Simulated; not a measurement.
# TiO2: stress in a strained cell

TiO2 is deformed so: equal xx and yy strain of -3 %. What stress and forces result, by LAPW, PAW and all-electron datasets made for the crystal?

Program: an electronic-structure code. Level of theory: DFT LDA, scalar-relativistic. These are calculated values, not measurements.

## (1) The system as given

It takes space group I4_1/amd (No. 141, tetragonal). The conventional cell has a = 3.785 Å, b = 3.785 Å, c = 9.514 Å, α = 90.00°, β = 90.00°, γ = 90.00°. Around Ti (site symmetry -4m2) lie 6 O at 1.94 to 1.97 Å. O (site symmetry 2mm) has 3 Ti at 1.94 to 1.97 Å as nearest neighbours.

As a file:

```
CELL_PARAMETERS angstrom
-1.89250 1.89250 4.75700
1.89250 -1.89250 4.75700
1.89250 1.89250 -4.75700
ATOMIC_POSITIONS crystal
Ti 0.00000 0.00000 0.00000
Ti 0.75000 0.25000 0.50000
O 0.20660 0.20660 0.00000
O 0.95660 0.45660 0.50000
O 0.54340 0.04340 0.50000
O 0.79340 0.79340 0.00000
```

Atoms are numbered in the order of the input: Ti1, Ti2, O3, O4, O5, O6.

## (2) The deformed structure

Space group I4_1/amd before, I4_1/amd after.

## (3) LAPW, all electrons

Input file input.yaml:

```yaml
crystal:
  lattice:
    - [-1.835725, 1.835725, 4.757]
    - [1.835725, -1.835725, 4.757]
    - [1.835725, 1.835725, -4.757]
  atoms:
    - { symbol: Ti, position: [0.0, 0.0, 0.0] }
    - { symbol: Ti, position: [0.75, 0.25, 0.5] }
    - { symbol: O, position: [0.2066, 0.2066, 0.0] }
    - { symbol: O, position: [0.9566, 0.4566, 0.5] }
    - { symbol: O, position: [0.5434, 0.0434, 0.5] }
    - { symbol: O, position: [0.7934, 0.7934, 0.0] }
kpoints:
  mp_grid: { grid: [13, 13, 13] }
  band_path:
    path:
      - [0.0, 0.0, 0.0]
      - [0.0, 0.0, 0.5]
      - [0.25, 0.25, 0.25]
      - [0.0, 0.5, 0.0]
      - [0.0, 0.0, 0.0]
      - [0.5, 0.5, -0.5]
      - [0.2872296498, 0.7127703502, -0.2872296498]
      - [-0.2872296498, 0.2872296498, 0.2872296498]
      - [0.0, 0.0, 0.0]
    npoints: 5
scf:
  occupations: { method: fermi_dirac, width: 0.08 }
hamiltonian:
  xc: lda
  pseudopotentials: { kind: all_electron, lapw: { basis_error: 0.001 } }
output:
  forces: true
  stress: true
  eigenvalues: true
```

Command:

```
$ dft run input.yaml --threads 2 --pin off --max-ram 8192MiB --backend cpu --events-out ev --progress --plain --runs-dir out
```

What it wrote (excerpt; [...] marks lines left out):

```text
LAPW: plane waves up to 10.719 Å⁻¹, error target 1.0e-3 eV per atom; small_component_spin mean_spin; O in spheres of 0.877 Å, 8 of its electrons in bands, Dirac shells []; Ti in spheres of 1.005 Å, 20 of its electrons in bands, Dirac shells []
[...]
Pseudopotentials: kind: all_electron
Pseudopotential: Ti, LAPW, valence charge 20, Koelling and Harmon's equation, gaussian nucleus
Pseudopotential: O, LAPW, valence charge 8, Koelling and Harmon's equation, gaussian nucleus
Functional definition: SPW92
[...]
Crystal: 6 atoms, lattice volume = 64.122 Å³
Basis set: ecut = 437.77798622934796 eV, 1333 PW (Γ), FFT grids on a1+a3, a2+a3, a3, exchange–correlation at level 2
Bands: 44, of which v1, the nominal top of the filled ones, is band 36 counted from 1 (35 counted from 0)
Symmetry: 16 space group operations
Space group: I41/amd (ITA 141), of the structure as read, at distance tolerance 4.0e-5 Å
k-points: 196 of 2197
[...]
SCF iter   1: F=—  HF=-54531.191285 eV  |F-HF|=—  |Δ(HF+E_count)|=         —  Δρ=1.71e-1  dr2=1.91e1  ethr=2.66e-2  ⟨swp⟩=2.0  Hψ=56686  notcnv=0
[...]
the basis was enlarged: its passes take 14.1 MiB over the memory plan, 2 of 2 planned eigensolver slots
[...]
SCF iter  11: F=-54521.894241 eV  HF=-54521.894241 eV  |F-HF|=6.66e-9  |Δ(HF+E_count)|=   2.71e-7  Δρ=4.62e-6  dr2=1.31e-8  ethr=1.75e-9  ⟨swp⟩=2.0  Hψ=26460  notcnv=0
[...]
NSCF: frozen V_eff on 41 k-points
SCF converged after 11 iterations
Free energy (F): -54521.894241 eV
[...]
E sigma→0 (E₀):  -54521.894241 eV
Entropy (-TS):   -0.000000 eV (-0.000 meV/atom)
Fermi energy:    9.262851 eV
[...]
--- Forces (eV/Å), atoms counted from 1 ---
  atom   1  Ti     0.00000000    -0.00000000     0.00000000
  atom   2  Ti     0.00000000     0.00000000     0.00000000
  atom   3  O     -0.00000000    -0.00000000     0.04130777
  atom   4  O      0.00000000     0.00000000     0.04130777
  atom   5  O      0.00000000     0.00000000    -0.04130777
  atom   6  O      0.00000000     0.00000000    -0.04130777
[...]
--- Stress (GPa, compression-positive) ---
       10.139749      -0.000000       0.000000
       -0.000000      10.139749       0.000000
        0.000000       0.000000       5.860596
  P = ⅓ Tr σ = 8.7134 GPa (87.134 kbar)
--- Band table (eV; the first three rows and the last of 196) ---
[...]
```

It took 2.2 min on 2 threads of Intel Xeon Platinum 8488C (Sapphire Rapids), shared host; peak memory 1.9 GiB.

In short: pressure 8.71 GPa; gap 2.23 eV, indirect from Γ–X to Γ; largest force 0.041 eV/Å.

## (4) PAW with frozen cores

Input file input.yaml:

```yaml
crystal:
  lattice:
    - [-1.835725, 1.835725, 4.757]
    - [1.835725, -1.835725, 4.757]
    - [1.835725, 1.835725, -4.757]
  atoms:
    - { symbol: Ti, position: [0.0, 0.0, 0.0] }
    - { symbol: Ti, position: [0.75, 0.25, 0.5] }
    - { symbol: O, position: [0.2066, 0.2066, 0.0] }
    - { symbol: O, position: [0.9566, 0.4566, 0.5] }
    - { symbol: O, position: [0.5434, 0.0434, 0.5] }
    - { symbol: O, position: [0.7934, 0.7934, 0.0] }
kpoints:
  mp_grid: { grid: [13, 13, 13] }
scf:
  occupations: { method: fermi_dirac, width: 0.08 }
hamiltonian:
  xc: lda
  pseudopotentials: { kind: paw }
output:
  forces: true
  stress: true
  eigenvalues: true
  efg: { contact_densities: true }
```

Command:

```
$ dft run input.yaml --threads 2 --pin off --max-ram 8192MiB --backend cpu --events-out ev --progress --plain --runs-dir out
```

What it wrote:

```text
basis.fft_grid_basis auto: the FFT boxes are laid along the combinations [[1, 0, 1], [0, 1, 1], [0, 0, 1]] of the cell's own vectors, 3.671, 3.671 and 5.419 Å long. The dense box has 25×25×40 points. Along the cell's own vectors, as sized, it would have 40×40×40, 2.56 times as many. Of the 16 symmetry operations that the crystal satisfies within crystal.symmetry.tolerance (time reversal apart; of a slab, those that keep its plane) the dense box along the cell's own vectors carries 16, and the one as laid loses 14 of those. basis.fft_grid_basis: typed keeps the cell's own vectors: state it where this run's energies or levels are differenced outside the engine with another run's, or held beside a run that keeps those vectors.
Engine: dft
Pseudopotentials: kind: paw
Pseudopotential: Ti, paw, valence charge 12, recommended cutoff 420 eV (normal)
Pseudopotential: O, paw, valence charge 6, recommended cutoff 420 eV (normal)
Functional definition: SPW92
  exchange = slater_x
  correlation = pw_c
Crystal: 6 atoms, lattice volume = 64.122 Å³
Basis set: ecut = 420 eV, 1259 PW (Γ), FFT grids on a1+a3, a2+a3, a3
Bands: 30, of which v1, the nominal top of the filled ones, is band 24 counted from 1 (23 counted from 0)
Symmetry: 16 space group operations
Space group: I41/amd (ITA 141), of the structure as read, at distance tolerance 4.0e-5 Å
k-points: 196 of 2197
Non-local potential: Ti, projectors of the file, l = 0: 3, l = 1: 2, l = 2: 3, l = 3: 1
Non-local potential: O, projectors of the file, l = 0: 2, l = 1: 2, l = 2: 1
PAW form: soft (Blöchl's): semilocal exchange-correlation on the pseudo side does not see the compensation charge
PAW frozen core: Ti, regenerated for the run's functional, and the local potential with it (the file was generated under x = pbe(κ = 0.804, μ = 0.2195149727645171), c = pbe(β = 0.06672455060314922))
PAW frozen core: O, regenerated for the run's functional, and the local potential with it (the file was generated under x = pbe(κ = 0.804, μ = 0.2195149727645171), c = pbe(β = 0.06672455060314922))
PAW one-centre angular grid: Ti, 590 points (default); XC on 64 Gauss nodes
PAW one-centre angular grid: O, 110 points (default); XC on 64 Gauss nodes
Initial density: superposition of atomic densities (neutral atoms: chi_scale 0, normalization atom), corrected by the library's trained network
Initial wavefunctions: pseudopotential atomic-orbital guess
Functional: x = slater, c = lda
SCF iter   1: F=—  HF=-7130.444698 eV  |F-HF|=—  |Δ(HF+E_count)|=         —  Δρ=1.84e-2  dr2=1.83e-1  ethr=1.77e-3  ⟨swp⟩=4.9  Hψ=23993  notcnv=0
preconditioner: auto → none  [insulator: Δε(μ)=2.053 eV  Ē_g=9.897 eV  σ=0.080 eV  W_gap=1.00  n_scr=14 (ndim 8)  ℏωp=26.2 eV  f_vac=0.091  D(μ)=0.00/eV (n_scr^D=0)  ε∞_Penn≈8.0]
SCF iter   2: F=—  HF=-7130.445304 eV  |F-HF|=—  |Δ(HF+E_count)|=   6.06e-4  Δρ=1.93e-2  dr2=2.13e-1  ethr=3.81e-4  ⟨swp⟩=2.0  Hψ=11635  notcnv=0  defer=89
SCF iter   3: F=—  HF=-7130.401575 eV  |F-HF|=—  |Δ(HF+E_count)|=   4.37e-2  Δρ=3.43e-3  dr2=5.17e-3  ethr=3.81e-4  ⟨swp⟩=2.0  Hψ=9297  notcnv=0  defer=89
SCF iter   4: F=—  HF=-7130.400733 eV  |F-HF|=—  |Δ(HF+E_count)|=   8.42e-4  Δρ=9.86e-4  dr2=2.39e-4  ethr=1.08e-5  ⟨swp⟩=2.4  Hψ=10140  notcnv=0  defer=89
SCF iter   5: F=—  HF=-7130.400701 eV  |F-HF|=—  |Δ(HF+E_count)|=   3.21e-5  Δρ=1.93e-4  dr2=2.01e-5  ethr=4.97e-7  ⟨swp⟩=2.2  Hψ=8101  notcnv=0  defer=89
SCF iter   6: F=—  HF=-7130.400696 eV  |F-HF|=—  |Δ(HF+E_count)|=   4.56e-6  Δρ=1.72e-5  dr2=5.49e-8  ethr=2.08e-10  ⟨swp⟩=5.9  Hψ=30184  notcnv=0
SCF iter   7: F=-7130.400696 eV  HF=-7130.400696 eV  |F-HF|=5.94e-10  |Δ(HF+E_count)|=   2.50e-9  Δρ=2.54e-6  dr2=1.67e-9  ethr=1.14e-10  ⟨swp⟩=2.1  Hψ=19194  notcnv=0
SCF 1 converged in 7 iterations: F = -7130.400696 eV  dr2 = 1.67e-9
SCF converged after 7 iterations
Free energy (F): -7130.400696 eV
Harris-Foulkes:  -7130.400696 eV  (|F-HF|=5.94e-10)
Internal energy: -7130.400696 eV  (E = F + TS)
E sigma→0 (E₀):  -7130.400696 eV
Entropy (-TS):   -0.000000 eV (-0.000 meV/atom)
Fermi energy:    8.995760 eV
--- Per-component energies (eV) ---
  E_band       = -425.966271
  E_kinetic    = 1251.676227
  E_local      = -3483.264813  (includes V_loc(G=0)·N_el)
  E_nonlocal   = 212.794979
  E_hartree    = 1349.236085
  E_xc         = -487.418166
  E_vxc        = -621.579394  (∫ρ·V_xc dr)
  E_paw        = -2582.774224  (= ΣΔE_a)
  E_vpaw       = -484.077048  (= ΣTr[D̂ρ^β])
  E_aug_tail   = 0.010269  (compensation charges beyond the density's cutoff)
  E_ewald      = -3391.700640
  E_core_change = 1.039587  (= ΣΔE_core)
  E_smearing   = -0.000000  (= −TS)
  E_closure    = 0.000000  (closes the sum)
  Σ components = -7130.400696   (vs F -7130.400696, Δ=0.00e0)
--- Forces (eV/Å), atoms counted from 1 ---
  atom   1  Ti    -0.00000000     0.00000000     0.00000000
  atom   2  Ti    -0.00000000     0.00000000     0.00000000
  atom   3  O     -0.00000000    -0.00000000     0.03572409
  atom   4  O     -0.00000000     0.00000000     0.03572409
  atom   5  O      0.00000000     0.00000000    -0.03572409
  atom   6  O     -0.00000000    -0.00000000    -0.03572409
  max |Σ_I F_I| component: 6.94e-18 eV/Å
--- Stress (GPa, compression-positive) ---
        9.812547       0.000000       0.000000
        0.000000       9.812547       0.000000
        0.000000       0.000000       5.617803
  P = ⅓ Tr σ = 8.4143 GPa (84.143 kbar)
--- PAW observables at the nuclei: V_zz in 10²¹ V/m², potentials from the cell's mean, atoms counted from 1 ---
  atom   1  Ti V_zz =    +3.008747   η = 0.0000   by run symmetry: allowed
            electrostatic potential = -2526.918545 V   contact ρ = 56427.642393 e/Å³
  atom   2  Ti V_zz =    +3.008747   η = 0.0000   by run symmetry: allowed
            electrostatic potential = -2526.918545 V   contact ρ = 56427.642393 e/Å³
  atom   3  O  V_zz =    +1.018940   η = 0.1682   by run symmetry: allowed
            electrostatic potential = -623.840026 V   contact ρ = 2125.012273 e/Å³
  atom   4  O  V_zz =    +1.018940   η = 0.1682   by run symmetry: allowed
            electrostatic potential = -623.840026 V   contact ρ = 2125.012273 e/Å³
  atom   5  O  V_zz =    +1.018940   η = 0.1682   by run symmetry: allowed
            electrostatic potential = -623.840026 V   contact ρ = 2125.012273 e/Å³
  atom   6  O  V_zz =    +1.018940   η = 0.1682   by run symmetry: allowed
            electrostatic potential = -623.840026 V   contact ρ = 2125.012273 e/Å³
--- Band table (eV; the first three rows and the last of 196) ---
  k-point 0: bands = ["-47.6741", "-47.5950", "-24.5745", "-24.2869", "-24.2869", "-24.2018", "-24.2018", "-24.0626", "-9.8422", "-8.7141", "-8.5278", "-8.1771", "3.4993", "3.7994", "3.7994", "4.0321", "5.5755", "5.5755", "5.7488", "6.9312", "6.9907", "6.9907", "7.2611", "7.2611", "10.0064", "10.7886", "12.2063", "12.2063", "12.2220", "12.2220"]
  k-point 1: bands = ["-47.6726", "-47.5958", "-24.5738", "-24.3008", "-24.2927", "-24.2107", "-24.2023", "-24.0611", "-9.7726", "-8.6672", "-8.4953", "-8.1509", "3.4871", "3.6531", "3.7140", "4.0337", "5.4315", "5.6599", "5.8321", "6.8330", "6.8771", "6.9217", "6.9507", "7.3673", "10.3200", "10.8399", "11.9079", "12.0309", "12.1053", "12.1572"]
  k-point 2: bands = ["-47.6681", "-47.5981", "-24.5721", "-24.3374", "-24.3084", "-24.2353", "-24.2025", "-24.0597", "-9.5737", "-8.5388", "-8.4030", "-8.0787", "3.3362", "3.4475", "3.5035", "4.0679", "5.0921", "5.7608", "5.8793", "6.2706", "6.5236", "6.5295", "7.0530", "7.5303", "10.8923", "10.9756", "11.4158", "11.8271", "11.8722", "12.1756"]
  k-point 195: bands = ["-47.6351", "-47.6340", "-24.3557", "-24.3298", "-24.3157", "-24.2938", "-24.1718", "-24.1706", "-9.1744", "-9.1341", "-8.4747", "-8.4465", "3.6166", "3.8210", "3.8846", "3.9271", "5.4549", "5.5315", "6.3409", "6.4182", "6.4637", "6.5364", "7.5862", "7.5968", "10.4303", "10.5352", "11.7985", "11.9047", "12.2163", "12.5238"]
```

It took 8.5 s on 2 threads of Intel Xeon Platinum 8488C (Sapphire Rapids), shared host; peak memory 0.62 GiB.

This run gives: pressure 8.41 GPa; gap on the k mesh 2.24 eV (an odd mesh misses the zone boundary); largest force 0.036 eV/Å; Vzz Ti1 3.01 (η = 0.00), O3 1.02 (η = 0.17) (10²¹ V/m²).

## (5) All-electron PAW on datasets made for the crystal

Changes to input.yaml since step 4:

```diff
@@ -18,3 +18,3 @@
   xc: lda
-  pseudopotentials: { kind: paw }
+  pseudopotentials: { kind: all_electron, datasets: crystal }
 output:
```

Command:

```
$ dft run input.yaml --threads 2 --pin off --max-ram 8192MiB --backend cpu --events-out ev --progress --plain --runs-dir out
```

What it wrote (excerpt; [...] marks lines left out):

```text
[...]
Pseudopotentials: kind: all_electron
Pseudopotential: Ti, paw, valence charge 12, recommended cutoff 500 eV (normal), Koelling and Harmon's equation, gaussian nucleus
Pseudopotential: O, paw, valence charge 6, recommended cutoff 500 eV (normal), Koelling and Harmon's equation, gaussian nucleus
Functional definition: SPW92
[...]
Crystal: 6 atoms, lattice volume = 64.122 Å³
Basis set: ecut = 500 eV, 1629 PW (Γ), FFT grids on a1+a3, a2+a3, a3
Bands: 30, of which v1, the nominal top of the filled ones, is band 24 counted from 1 (23 counted from 0)
Symmetry: 16 space group operations
Space group: I41/amd (ITA 141), of the structure as read, at distance tolerance 4.0e-5 Å
k-points: 196 of 2197
[...]
SCF iter   1: F=—  HF=-54530.760522 eV  |F-HF|=—  |Δ(HF+E_count)|=         —  Δρ=2.44e-1  dr2=3.59e1  ethr=7.52e-2  ⟨swp⟩=2.0  Hψ=27963  notcnv=0
[...]
       10.143554       0.000000      -0.000000
        0.000000      10.143554       0.000000
       -0.000000      -0.000000       5.862337
  P = ⅓ Tr σ = 8.7165 GPa (87.165 kbar)
--- PAW observables at the nuclei: V_zz in 10²¹ V/m², potentials from the cell's mean, atoms counted from 1 ---
  atom   1  Ti V_zz =    +3.038613   η = 0.0000   by run symmetry: allowed
            electrostatic potential = -2523.685995 V   contact ρ = 56474.130218 e/Å³
  atom   2  Ti V_zz =    +3.038613   η = 0.0000   by run symmetry: allowed
            electrostatic potential = -2523.685995 V   contact ρ = 56474.130218 e/Å³
[...]
            electrostatic potential = -621.780494 V   contact ρ = 2125.539462 e/Å³
[...]
            electrostatic potential = -621.780494 V   contact ρ = 2125.539462 e/Å³
[...]
            electrostatic potential = -621.780494 V   contact ρ = 2125.539462 e/Å³
[...]
            electrostatic potential = -621.780494 V   contact ρ = 2125.539462 e/Å³
--- Band table (eV; the first three rows and the last of 196) ---
[... band rows left out ...]
[...]
```

Run time: 64 s. Hardware: 2 threads of Intel Xeon Platinum 8488C (Sapphire Rapids), shared host; peak memory 1.9 GiB.

This run gives: pressure 8.72 GPa; gap on the k mesh 2.23 eV (an odd mesh misses the zone boundary); largest force 0.041 eV/Å; Vzz Ti1 3.04 (η = 0.00), O3 0.94 (η = 0.08) (10²¹ V/m²).

## (6) Side by side

Stress (GPa, compression positive):

| method | xx | yy | zz | yz | xz | xy |
| --- | --- | --- | --- | --- | --- | --- |
| LAPW | 10.14 | 10.14 | 5.86 | 0.00 | 0.00 | 0.00 |
| PAW | 9.81 | 9.81 | 5.62 | 0.00 | 0.00 | 0.00 |
| crystal datasets | 10.14 | 10.14 | 5.86 | 0.00 | 0.00 | 0.00 |

Forces (eV/Å):

| atom | LAPW x | LAPW y | LAPW z | PAW x | PAW y | PAW z | crystal datasets x | crystal datasets y | crystal datasets z |
| --- | --- | --- | --- | --- | --- | --- | --- | --- | --- |
| Ti1 | 0.000 | 0.000 | 0.000 | 0.000 | 0.000 | 0.000 | 0.000 | 0.000 | 0.000 |
| Ti2 | 0.000 | 0.000 | 0.000 | 0.000 | 0.000 | 0.000 | 0.000 | 0.000 | 0.000 |
| O3 | 0.000 | 0.000 | 0.041 | 0.000 | 0.000 | 0.036 | 0.000 | 0.000 | 0.041 |
| O4 | 0.000 | 0.000 | 0.041 | 0.000 | 0.000 | 0.036 | 0.000 | 0.000 | 0.041 |
| O5 | 0.000 | 0.000 | -0.041 | 0.000 | 0.000 | -0.036 | 0.000 | 0.000 | -0.041 |
| O6 | 0.000 | 0.000 | -0.041 | 0.000 | 0.000 | -0.036 | 0.000 | 0.000 | -0.041 |

```
          method  pressure (GPa)  gap on the k mesh (eV)  largest force (eV/Å)  Vzz Ti1 (10²¹ V/m²)  Vzz O3 (10²¹ V/m²)  SCF cycles, all passes
            LAPW            8.71                    2.23                 0.041                    –                   –                      11
             PAW            8.41                    2.24                 0.036                 3.01                1.02                       7
crystal datasets            8.72                    2.23                 0.041                 3.04                0.94                      13
```

## (7) What came out

| quantity | value |
| --- | --- |
| pressure | LAPW 8.71, PAW 8.41, crystal datasets 8.72 GPa |
| largest shear or deviatoric stress (LAPW) | 2.85 GPa |

In words: The largest part of the stress beyond the pressure is 2.85 GPa in size, in the zz component; the atoms are carried along and not relaxed. No run of the undeformed cell stands beside it, so the pressure holds what the given cell had before the change. PAW: stress within 0.33 GPa of LAPW, forces within 6 meV/Å. Crystal datasets: stress within 0.01 GPa of LAPW, forces within 1 meV/Å.
